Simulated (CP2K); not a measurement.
**CH6GaN (SMILES [CH3][GaH][NH2]) at B3LYP/6-31G(d) (spherical functions)**

Aim: the energy change on altering one bond length of CH6GaN at B3LYP/6-31G* (spherical functions), from 2 runs. 

The calculation is run with CP2K 2026.2.

8 further runs of the same task are left out: 7 that didn't finish, 1 set aside as unsound or not needed. Runs told in other sessions of the task aren't counted.

**1. Starting point**

CH6GaN: 9 atoms, total charge 0, spin state singlet. As SMILES, `[CH3][GaH][NH2]`. Geometry: relaxed at PBE0-D4/def2-TZVP.

Bond lengths: C1–Ga2 1.962 Å, Ga2–N3 1.819 Å, C1–H4 1.093 Å, C1–H5 1.093 Å, C1–H6 1.091 Å, Ga2–H7 1.566 Å, N3–H8 1.006 Å, N3–H9 1.006 Å. Some angles: C1–Ga2–N3 118.1°, C1–Ga2–H7 126.4°, N3–Ga2–H7 115.5°, Ga2–C1–H4 110.4°, Ga2–C1–H5 110.5°, Ga2–C1–H6 111.7°, Ga2–N3–H8 124.0°, Ga2–N3–H9 124.3°, H4–C1–H5 107.2°, H4–C1–H6 108.5°.

**2. A single-point energy at B3LYP/6-31G(d) (spherical functions)**

qs.inp reads:

```
&GLOBAL
 PROJECT qs
 RUN_TYPE ENERGY
 PRINT_LEVEL MEDIUM
&END GLOBAL
&FORCE_EVAL
 METHOD QS
 &DFT
  BASIS_SET_FILE_NAME ./6_31gs.basis
  POTENTIAL_FILE_NAME POTENTIAL
  &QS
   METHOD GAPW
   EPS_DEFAULT 1.0E-10
  &END QS
  &MGRID
   CUTOFF 280
   REL_CUTOFF 50
   NGRIDS 4
  &END MGRID
  &POISSON
   PERIODIC NONE
   POISSON_SOLVER MULTIPOLE
  &END POISSON
  &SCF
   SCF_GUESS ATOMIC
   EPS_SCF 1.0E-07
   MAX_SCF 100
   ADDED_MOS 5
   &DIAGONALIZATION
    ALGORITHM STANDARD
   &END DIAGONALIZATION
   &MIXING
    METHOD DIRECT_P_MIXING
    ALPHA 0.4
   &END MIXING
  &END SCF
  &XC
   &XC_FUNCTIONAL
    &HYB_GGA_XC_B3LYP
    &END HYB_GGA_XC_B3LYP
   &END XC_FUNCTIONAL
   &HF
    FRACTION 0.2
    &SCREENING
     EPS_SCHWARZ 1.0E-10
    &END SCREENING
    &MEMORY
     MAX_MEMORY 1050
    &END MEMORY
   &END HF
  &END XC
  &PRINT
   &MOMENTS
    PERIODIC F
    REFERENCE COM
    MAX_MOMENT 1
   &END MOMENTS
   &MO ON
    ENERGIES T
    OCCUPATION_NUMBERS T
    NDIGITS 6
    &EACH
     QS_SCF 0
    &END EACH
    ADD_LAST NUMERIC
   &END MO
   &LOWDIN ON
   &END LOWDIN
   &HIRSHFELD OFF
   &END HIRSHFELD
  &END PRINT
 &END DFT
 &SUBSYS
  &CELL
   ABC 9.6 10.2 11.2
   PERIODIC NONE
  &END CELL
  &COORD
   C     -0.279100     0.944700    -1.124800
   Ga     0.513400    -0.531900    -0.104400
   N     -0.068200    -0.807600     1.596800
   H     -0.756000     0.568300    -2.033100
   H      0.493400     1.652200    -1.435600
   H     -1.026300     1.483500    -0.540100
   H      1.617900    -1.521300    -0.608700
   H      0.276500    -1.536600     2.197700
   H     -0.771600    -0.251300     2.052200
  &END COORD
  &TOPOLOGY
   &CENTER_COORDINATES
   &END CENTER_COORDINATES
  &END TOPOLOGY
  &KIND C
   BASIS_SET 6-31Gs
   POTENTIAL ALL
   LEBEDEV_GRID 194
   RADIAL_GRID 100
  &END KIND
  &KIND Ga
   BASIS_SET 6-31Gs
   POTENTIAL ALL
   LEBEDEV_GRID 194
   RADIAL_GRID 100
  &END KIND
  &KIND N
   BASIS_SET 6-31Gs
   POTENTIAL ALL
   LEBEDEV_GRID 194
   RADIAL_GRID 100
  &END KIND
  &KIND H
   BASIS_SET 6-31Gs
   POTENTIAL ALL
   LEBEDEV_GRID 194
   RADIAL_GRID 100
  &END KIND
 &END SUBSYS
&END FORCE_EVAL
```

The run is started by

```sh
$ OMP_NUM_THREADS=1 cp2k.psmp -i qs.inp -o qs.out
```

The log of the run:

```text
CP2K| version string:                                       CP2K version 2026.2
[...]
 GLOBAL| Method name                                                        CP2K
[...]
 GLOBAL| Run type                                                         ENERGY
[...]
 DFT| Spin restricted Kohn-Sham (RKS) calculation                            RKS
 DFT| Multiplicity                                                             1
[...]
 DFT| Charge                                                                   0
[...]
 FUNCTIONAL| HYB_GGA_XC_B3LYP:
[...]
 QS| Method:                                                                GAPW
[...]
 QS| Density cutoff [a.u.]:                                                140.0
[...]
 QS| Relative density cutoff [a.u.]:                                        25.0
[...]
                             - Atoms:                                          9
[...]
                             - Spherical basis functions:                     72
[...]
 Number of electrons:                                                         50
[...]
     1 P_Mix/Diag. 0.40E+00    8.1     1.00290819     -2021.4032132295 -2.02E+03
[...]
    15 DIIS/Diag.  0.50E-07    2.1     0.00000003     -2021.1015369804 -2.50E-12
  *** SCF run converged in    15 steps ***
[...]
  Overlap energy of the core charge distribution:               0.00000333252959
  Self energy of the core charge distribution:               -638.62638118626217
  Core Hamiltonian energy:                                  -1498.38238625215195
  Hartree energy:                                             143.55685924302759
  Exchange-correlation energy:                                -15.40912033751879
  Hartree-Fock Exchange energy:                               -17.46814141220624
[...]
                     Mulliken Population Analysis
 #  Atom  Element  Kind  Atomic population                           Net charge
       1     C        1          6.553432                             -0.553432
       2     Ga       2         30.822455                              0.177545
       3     N        3          7.795847                             -0.795847
       4     H        4          0.834292                              0.165708
       5     H        4          0.833519                              0.166481
       6     H        4          0.837464                              0.162536
       7     H        4          0.975084                              0.024916
       8     H        4          0.671176                              0.328824
       9     H        4          0.676730                              0.323270
 # Total charge                             50.000000                 -0.000000
[...]
  Dipole moment [Debye]
    X= -0.6518840E+00 Y=  0.3538883E+00 Z=  0.7091283E+00  Total=      1.0261835
 ENERGY| Total FORCE_EVAL ( QS ) energy [hartree]          -2021.101536980430183
[...]
```

Wall time 41 s (1 thread of Intel Xeon Platinum 8488C (Sapphire Rapids), shared host); peak memory 0.69 GiB.

**3. The distorted shape at the same level**

calc.inp reads:

```
&GLOBAL
  PROJECT calc
  RUN_TYPE ENERGY
  PRINT_LEVEL MEDIUM
&END GLOBAL

&FORCE_EVAL
  METHOD QS
  &DFT
    BASIS_SET_FILE_NAME ./6_31gs.basis
    POTENTIAL_FILE_NAME POTENTIAL
    CHARGE 0
    MULTIPLICITY 1
    &QS
      METHOD GAPW
      EPS_DEFAULT 1.0E-10
    &END QS
    # plane-wave cutoff in Ry
    &MGRID
      CUTOFF 280
      REL_CUTOFF 50
      NGRIDS 4
    &END MGRID
    # isolated system
    &POISSON
      PERIODIC NONE
      POISSON_SOLVER MULTIPOLE
    &END POISSON
    # SCF settings
    &SCF
      SCF_GUESS ATOMIC
      EPS_SCF 1.0E-07
      MAX_SCF 40
      &OT ON
        MINIMIZER DIIS
        PRECONDITIONER FULL_ALL
      &END OT
      &OUTER_SCF
        EPS_SCF 1.0E-07
        MAX_SCF 10
      &END OUTER_SCF
    &END SCF
    # exchange and correlation
    &XC
      &XC_FUNCTIONAL
        &HYB_GGA_XC_B3LYP
        &END HYB_GGA_XC_B3LYP
      &END XC_FUNCTIONAL
      &HF
        FRACTION 0.2
        &SCREENING
          EPS_SCHWARZ 1.0E-10
          SCREEN_ON_INITIAL_P F
        &END SCREENING
        &INTERACTION_POTENTIAL
          POTENTIAL_TYPE COULOMB
        &END INTERACTION_POTENTIAL
        &MEMORY
          MAX_MEMORY 1050
        &END MEMORY
      &END HF
    &END XC
    &PRINT
      &MOMENTS
        PERIODIC F
        REFERENCE COM
        MAX_MOMENT 1
      &END MOMENTS
      &MO_CUBES
        NLUMO 3
        NHOMO -1
        WRITE_CUBE F
      &END MO_CUBES
      &LOWDIN ON
      &END LOWDIN
      &HIRSHFELD OFF
      &END HIRSHFELD
      &MO_MOLDEN ON
        NDIGITS 8
        NLUMO 3
      &END MO_MOLDEN
    &END PRINT
  &END DFT
  # atoms, cell and kinds
  &SUBSYS
    &CELL
      ABC [angstrom] 9.9 10.4 12.6
      PERIODIC NONE
    &END CELL
    &COORD
      UNIT bohr
      C      0.3518311     2.2020223    -4.6974113
      Ga     1.8494391    -0.5883473    -2.7691347
      N     -0.1288793    -1.5261428     3.0175147
      H     -0.5493793     1.4907294    -6.4138495
      H      1.8116445     3.5390035    -5.2847382
      H     -1.0601723     3.2202067    -3.5924884
      H      3.9366416    -2.4580424    -3.7221236
      H      0.5225093    -2.9037532     4.1530511
      H     -1.4581127    -0.4748882     3.8780960
    &END COORD
    &TOPOLOGY
      &CENTER_COORDINATES
      &END CENTER_COORDINATES
    &END TOPOLOGY
    &KIND C
      BASIS_SET 6-31Gs
      POTENTIAL ALL
      LEBEDEV_GRID 194
      RADIAL_GRID 100
    &END KIND
    &KIND Ga
      BASIS_SET 6-31Gs
      POTENTIAL ALL
      LEBEDEV_GRID 194
      RADIAL_GRID 100
    &END KIND
    &KIND N
      BASIS_SET 6-31Gs
      POTENTIAL ALL
      LEBEDEV_GRID 194
      RADIAL_GRID 100
    &END KIND
    &KIND H
      BASIS_SET 6-31Gs
      POTENTIAL ALL
      LEBEDEV_GRID 194
      RADIAL_GRID 100
    &END KIND
  &END SUBSYS
&END FORCE_EVAL
```

The run is started by

```sh
$ OMP_NUM_THREADS=1 cp2k.psmp -i calc.inp > calc.out 2>&1
```

The log of the run, cut to the lines that bear on the results:

```text
CP2K| version string:                                       CP2K version 2026.2
[...]
 GLOBAL| Method name                                                        CP2K
[...]
 GLOBAL| Run type                                                         ENERGY
[...]
 DFT| Spin restricted Kohn-Sham (RKS) calculation                            RKS
 DFT| Multiplicity                                                             1
[...]
 DFT| Charge                                                                   0
[...]
 FUNCTIONAL| HYB_GGA_XC_B3LYP:
[...]
 QS| Method:                                                                GAPW
[...]
 QS| Density cutoff [a.u.]:                                                140.0
[...]
 QS| Relative density cutoff [a.u.]:                                        25.0
[...]
                             - Atoms:                                          9
[...]
                             - Spherical basis functions:                     72
[...]
 Number of electrons:                                                         50
[...]
     1 OT DIIS     0.15E+00    8.5     0.58635375     -1949.5429485577 -1.95E+03
[...]
    19 OT DIIS     0.15E+00    3.6     0.00000008     -2020.9369802904  4.15E-09
  *** SCF run converged in    19 steps ***
[...]
  Overlap energy of the core charge distribution:               0.00000323590070
  Self energy of the core charge distribution:               -638.62638118626217
  Core Hamiltonian energy:                                  -1498.64526912768429
  Hartree energy:                                             143.95485245211648
  Exchange-correlation energy:                                -15.30106275851505
  Hartree-Fock Exchange energy:                               -17.42624844962575
[...]
                     Mulliken Population Analysis
 #  Atom  Element  Kind  Atomic population                           Net charge
       1     C        1          6.535594                             -0.535594
       2     Ga       2         30.828291                              0.171709
       3     N        3          7.873072                             -0.873072
       4     H        4          0.806005                              0.193995
[...]
  Dipole moment [Debye]
    X=  0.6706473E+00 Y=  0.1437003E+01 Z= -0.3916975E+01  Total=      4.2258063
[...]
 HOMO - LUMO gap [eV] :    1.124862
 ENERGY| Total FORCE_EVAL ( QS ) energy [hartree]          -2020.936980290382962
[...]
```

Run time: 2.5 min. Hardware: 1 thread of Intel Xeon Platinum 8488C (Sapphire Rapids), shared host; peak memory 0.73 GiB.

**4. Outcome**

At B3LYP/6-31G* (spherical functions):

```
                                                          quantity           value
                                         first shape: total energy  -2021.10154 Eh
                                        first shape: dipole moment          1.03 D
                                          first shape: HOMO energy        -6.67 eV
                                          first shape: LUMO energy        -0.36 eV
                                        first shape: HOMO–LUMO gap         6.31 eV
                                     distorted shape: total energy  -2020.93698 Eh
                                    distorted shape: dipole moment          4.23 D
                                      distorted shape: HOMO energy        -3.97 eV
                                      distorted shape: LUMO energy        -2.84 eV
                                    distorted shape: HOMO–LUMO gap         1.12 eV
energy change with the Ga2–N3 bond stretched from 1.819 to 3.274 Å        4.478 eV
```

**Reading.** With the Ga2–N3 bond stretched from 1.819 to 3.274 Å the energy rises by 4.48 eV (432 kJ/mol). The first shape isn't relaxed at this level, so the change isn't measured from a minimum. A restricted reference can't describe the breaking bond well at this length.
